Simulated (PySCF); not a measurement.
# C₈H₁₈O₃Si: NMR shifts at several levels of theory, part 2 of 2

PySCF 2.14.0. Atoms count from 0. Earlier steps stand in the parts before.

### 6 NMR shieldings: KT2/pcSseg-1

Job settings and geometry (Å):

```
{"job": {"kind": "nmr", "xc": "KT2", "basis": "pcSseg-1", "pop": false}, "charge": 0, "multiplicity": 1}
C     -0.706048    -1.443893    -2.629625
C     -0.274072    -0.279556    -2.129023
Si    -0.043271    -0.011114    -0.306278
O      1.560757     0.103936     0.066274
C      2.524433    -0.895853    -0.172067
C      3.904568    -0.337181     0.080989
O     -0.761113     1.375320     0.222393
C     -0.310614     2.687597    -0.019254
C     -1.051802     3.647507     0.880791
O     -0.704211    -1.272217     0.524830
C     -2.060370    -1.407867     0.886290
C     -2.226777    -2.628979     1.758712
H     -0.949309    -2.287234    -1.973284
H     -0.834540    -1.610837    -3.705229
H     -0.037616     0.530014    -2.832661
H      2.446680    -1.266724    -1.212398
H      2.333762    -1.760318     0.489851
H      4.109393     0.507818    -0.593504
H      3.987112     0.025603     1.116379
H      4.673060    -1.107965    -0.081663
H      0.777464     2.752827     0.162092
H     -0.479492     2.957491    -1.079722
H     -2.134826     3.592408     0.694508
H     -0.719301     4.681994     0.706298
H     -0.873923     3.395987     1.936935
H     -2.689625    -1.497726    -0.019857
H     -2.397129    -0.501541     1.420084
H     -3.277835    -2.751418     2.061119
H     -1.910610    -3.536089     1.221791
H     -1.610056    -2.538379     2.665276
```

Method: GIAO KT2/pcSseg-1 NMR shielding, non-relativistic, gas phase.

The program printed:

```text
coarse grid: 24736 points
cycle   1  E = -841.6587397760  dE =  1.191e+00  |g| = 1.347e+00  |ddm| = 4.779e+00
cycle   2  E = -840.4934396493  dE =  1.165e+00  |g| = 2.695e+00  |ddm| = 4.186e+00
cycle   3  E = -841.9886881156  dE = -1.495e+00  |g| = 3.619e-01  |ddm| = 3.474e+00
cycle   4  E = -842.0189035595  dE = -3.022e-02  |g| = 1.339e-01  |ddm| = 4.662e-01
cycle   5  E = -842.0227059206  dE = -3.802e-03  |g| = 5.159e-02  |ddm| = 1.291e-01
cycle   6  E = -842.0231624285  dE = -4.565e-04  |g| = 2.461e-02  |ddm| = 5.944e-02
cycle   7  E = -842.0233136474  dE = -1.512e-04  |g| = 4.901e-03  |ddm| = 2.191e-02
cycle   8  E = -842.0233178745  dE = -4.227e-06  |g| = 2.615e-03  |ddm| = 5.355e-03
final grid: 231912 points
cycle   9  E = -842.1623425551  dE = -3.699e-04  |g| = 2.626e-02  |ddm| = 6.122e-02
cycle  10  E = -842.1621171914  dE =  2.254e-04  |g| = 4.111e-02  |ddm| = 5.432e-02
cycle  11  E = -842.1624692988  dE = -3.521e-04  |g| = 6.380e-03  |ddm| = 3.808e-02
cycle  12  E = -842.1624774238  dE = -8.125e-06  |g| = 1.918e-03  |ddm| = 6.342e-03
cycle  13  E = -842.1624782579  dE = -8.341e-07  |g| = 6.669e-04  |ddm| = 1.809e-03
cycle  14  E = -842.1624783766  dE = -1.187e-07  |g| = 1.308e-04  |ddm| = 6.288e-04
cycle  15  E = -842.1624783802  dE = -3.564e-09  |g| = 4.209e-05  |ddm| = 1.285e-04
cycle  16  E = -842.1624783805  dE = -3.786e-10  |g| = 1.358e-05  |ddm| = 4.683e-05
converged SCF energy = -842.1624783805

GIAO shielding tensors (ppm)
atom      isotropic    diamagn.    paramagn.     s11        s22        s33       span
  0 C       47.814     256.619    -208.805    -66.779     48.843    161.379    228.157
  1 C       58.494     268.654    -210.159    -45.314     49.624    171.173    216.488
  2 Si     419.489     893.078    -473.589    411.651    417.078    429.738     18.087
  3 O      249.020     407.085    -158.065    185.266    249.489    312.305    127.039
  4 C      122.217     245.778    -123.561     94.289    108.259    164.102     69.813
  5 C      163.452     247.726     -84.275    146.416    160.468    183.471     37.056
  6 O      257.106     407.086    -149.980    205.564    248.001    317.754    112.190
  7 C      121.634     245.957    -124.324     93.457    106.754    164.689     71.232
  8 C      163.196     248.016     -84.820    145.867    160.385    183.335     37.467
  9 O      265.309     407.553    -142.244    230.145    242.681    323.101     92.956
 10 C      120.666     245.917    -125.251     92.795    105.130    164.073     71.278
 11 C      163.386     248.161     -84.775    146.191    160.625    183.343     37.152
 12 H       25.202      35.146      -9.944     21.936     23.999     29.670      7.734
 13 H       24.982      29.114      -4.132     22.201     24.198     28.548      6.346
 14 H       25.456      34.262      -8.806     23.964     24.891     27.512      3.547
 15 H       27.431      32.627      -5.195     21.835     28.981     31.477      9.642
 16 H       27.243      33.006      -5.763     21.120     28.507     32.103     10.983
 17 H       29.941      29.818       0.123     26.301     28.598     34.923      8.622
 18 H       29.775      29.974      -0.199     26.119     28.264     34.943      8.824
 19 H       30.212      26.050       4.162     26.299     27.277     37.060     10.761
 20 H       27.024      33.474      -6.450     20.854     28.872     31.346     10.492
 21 H       27.256      31.863      -4.607     21.517     27.865     32.387     10.870
 22 H       29.832      29.466       0.367     26.270     28.288     34.939      8.669
 23 H       30.215      26.146       4.069     26.367     27.238     37.040     10.672
 24 H       29.823      30.657      -0.834     26.213     28.571     34.686      8.474
 25 H       27.346      32.696      -5.350     22.107     27.822     32.110     10.002
 26 H       27.020      33.613      -6.594     20.610     28.971     31.478     10.868
 27 H       30.210      26.330       3.880     26.351     27.213     37.065     10.715
 28 H       29.835      29.796       0.039     26.098     28.529     34.877      8.779
 29 H       29.799      30.614      -0.815     26.140     28.429     34.827      8.687
```

It took 2 min on 8 threads of Intel Xeon at 2.50GHz (Skylake/Cascade Lake), shared host.

Key values: δ C0 135.4, C1 124.7, C4 61.7, C5 19.9, H13 6.20, H12 5.98 ppm (means over like atoms).

### 7 Shielding tensors: HF/pcSseg-1

Same as in step 6 but for these lines:

```diff
@@ -1,2 +1,2 @@
-{"job": {"kind": "nmr", "xc": "KT2", "basis": "pcSseg-1", "pop": false}, "charge": 0, "multiplicity": 1}
+{"job": {"kind": "nmr", "xc": "HF", "basis": "pcSseg-1", "pop": false}, "charge": 0, "multiplicity": 1}
 C     -0.706048    -1.443893    -2.629625
```

Level: GIAO HF/pcSseg-1 NMR shielding, non-relativistic, gas phase.

The program printed:

```text
final grid: 231912 points
cycle   1  E = -826.7453949273  dE =  2.148e+00  |g| = 9.379e-01  |ddm| = 4.560e+00
cycle   2  E = -826.9146174954  dE = -1.692e-01  |g| = 5.203e-01  |ddm| = 9.053e-01
cycle   3  E = -826.9621517570  dE = -4.753e-02  |g| = 1.007e-01  |ddm| = 3.636e-01
cycle   4  E = -826.9650019632  dE = -2.850e-03  |g| = 1.694e-02  |ddm| = 1.113e-01
cycle   5  E = -826.9650929552  dE = -9.099e-05  |g| = 4.494e-03  |ddm| = 2.211e-02
cycle   6  E = -826.9650997424  dE = -6.787e-06  |g| = 1.164e-03  |ddm| = 6.336e-03
cycle   7  E = -826.9651005027  dE = -7.603e-07  |g| = 4.560e-04  |ddm| = 2.093e-03
cycle   8  E = -826.9651006076  dE = -1.049e-07  |g| = 1.523e-04  |ddm| = 8.216e-04
cycle   9  E = -826.9651006292  dE = -2.157e-08  |g| = 7.319e-05  |ddm| = 3.448e-04
cycle  10  E = -826.9651006324  dE = -3.233e-09  |g| = 2.005e-05  |ddm| = 1.553e-04
cycle  11  E = -826.9651006327  dE = -3.204e-10  |g| = 6.821e-06  |ddm| = 5.504e-05
converged SCF energy = -826.9651006327

GIAO shielding tensors (ppm)
atom      isotropic    diamagn.    paramagn.     s11        s22        s33       span
  0 C       43.088     256.524    -213.436   -106.463     62.769    172.959    279.423
  1 C       55.640     269.652    -214.012    -81.073     61.237    186.756    267.829
  2 Si     451.597     884.901    -433.304    442.679    455.319    456.792     14.112
  3 O      298.817     409.422    -110.605    245.149    296.612    354.689    109.540
  4 C      138.063     240.415    -102.353    113.591    126.217    174.379     60.788
  5 C      171.032     243.814     -72.782    154.607    169.452    189.037     34.430
  6 O      303.893     409.353    -105.460    257.960    295.585    358.133    100.173
  7 C      137.540     240.400    -102.860    112.989    124.703    174.927     61.938
  8 C      170.841     244.099     -73.258    154.169    169.397    188.957     34.788
  9 O      309.858     410.262    -100.405    277.146    290.081    362.345     85.199
 10 C      136.869     240.292    -103.423    112.304    123.778    174.525     62.220
 11 C      170.989     244.256     -73.267    154.501    169.510    188.956     34.455
 12 H       25.458      34.887      -9.428     21.605     23.981     30.788      9.183
 13 H       25.347      29.597      -4.249     21.952     24.152     29.938      7.986
 14 H       25.865      34.751      -8.886     24.106     24.877     28.613      4.507
 15 H       28.565      32.490      -3.925     22.654     30.360     32.680     10.026
 16 H       28.298      32.686      -4.388     22.039     29.544     33.311     11.272
 17 H       30.300      29.436       0.865     26.033     29.000     35.869      9.836
 18 H       30.105      29.496       0.609     25.866     28.612     35.837      9.971
 19 H       30.809      26.678       4.131     26.502     27.502     38.424     11.922
 20 H       28.072      32.948      -4.876     21.624     30.213     32.380     10.756
 21 H       28.373      31.987      -3.614     22.486     28.880     33.754     11.268
 22 H       30.168      29.213       0.956     25.974     28.656     35.875      9.900
 23 H       30.792      26.774       4.017     26.526     27.448     38.400     11.874
 24 H       30.139      30.037       0.102     25.918     28.941     35.559      9.641
 25 H       28.470      32.702      -4.232     23.065     29.051     33.295     10.229
 26 H       28.046      33.043      -4.997     21.394     30.149     32.596     11.201
 27 H       30.785      26.924       3.861     26.524     27.412     38.419     11.895
 28 H       30.187      29.497       0.690     25.875     28.877     35.809      9.935
 29 H       30.107      30.026       0.081     25.833     28.778     35.710      9.877
```

Run time: 91 s. Hardware: 8 threads of Intel Xeon at 2.50GHz (Skylake/Cascade Lake), shared host.

In short: δ C0 147.8, C1 135.2, C4 53.4, C5 19.9, H13 6.34, H12 6.23 ppm (means over like atoms).

### 8 Run by run: NMR shifts

Shifts (ppm) of some atoms, chosen among heavy atoms and hydrogens apart, means over like atoms, with basis size and wall time:

```tsv
run	C0	C1	C4	H12	H15	Si2	O3	functions	time
PBE0/pcSseg-1	146.9	136.1	59.8	6.24	3.75	-58.0	61.5	301	3 min
PBE/pcSseg-1	143.8	134.4	62.4	6.16	3.95	-61.4	76.6	301	1.8 min
wB97X-D/pcSseg-1	147.8	136.6	59.4	6.25	3.70	-57.1	55.3	301	3.3 min
KT2/pcSseg-1	135.4	124.7	61.7	5.98	3.96	-58.4	73.5	301	2 min
HF/pcSseg-1	147.8	135.2	53.4	6.23	3.38	-58.2	29.1	301	91 s
```

### 9 Outcome

What follows sums up all 2 parts.

| quantity | value |
| --- | --- |
| point group | C1 |
| rotational constants (main isotopes) | 0.65, 0.62, 0.45 GHz |
| 13C shifts against TMS (PBE0/pcSseg-1, means over atoms taken as alike) | 146.9, 136.1, 59.8, 19.7 ppm |
| 1H shifts against TMS (PBE0/pcSseg-1, means over atoms taken as alike) | 6.42, 6.24, 5.99, 3.75, 1.23 ppm |
| 29Si shifts against TMS (PBE0/pcSseg-1) | -58.0 ppm |
| 17O shifts against H2O (PBE0/pcSseg-1, means over atoms taken as alike) | 61.5 ppm |
| range of the shift of O3 | 29.1 to 76.6 ppm |

What this shows: Single values in the summary come from the first run of each kind that ended normally (PBE0/pcSseg-1), which need not be the best level. The optimisation took 17 steps and gained 0.150 eV; among the close pairs (by a distance rule), C1–Si2 changed most, from 1.898 to 1.857 Å. No frequency check was run at this level, so the end point may be a saddle. C0 (terminal =CH2 carbon) lies farthest downfield among carbon, at 146.9 ppm; as expected for a trigonal carbon in a double bond. Across the 5 runs the shift of O3 (with its like atoms) moves most, between 29.1 (HF/pcSseg-1) and 76.6 ppm (PBE/pcSseg-1).
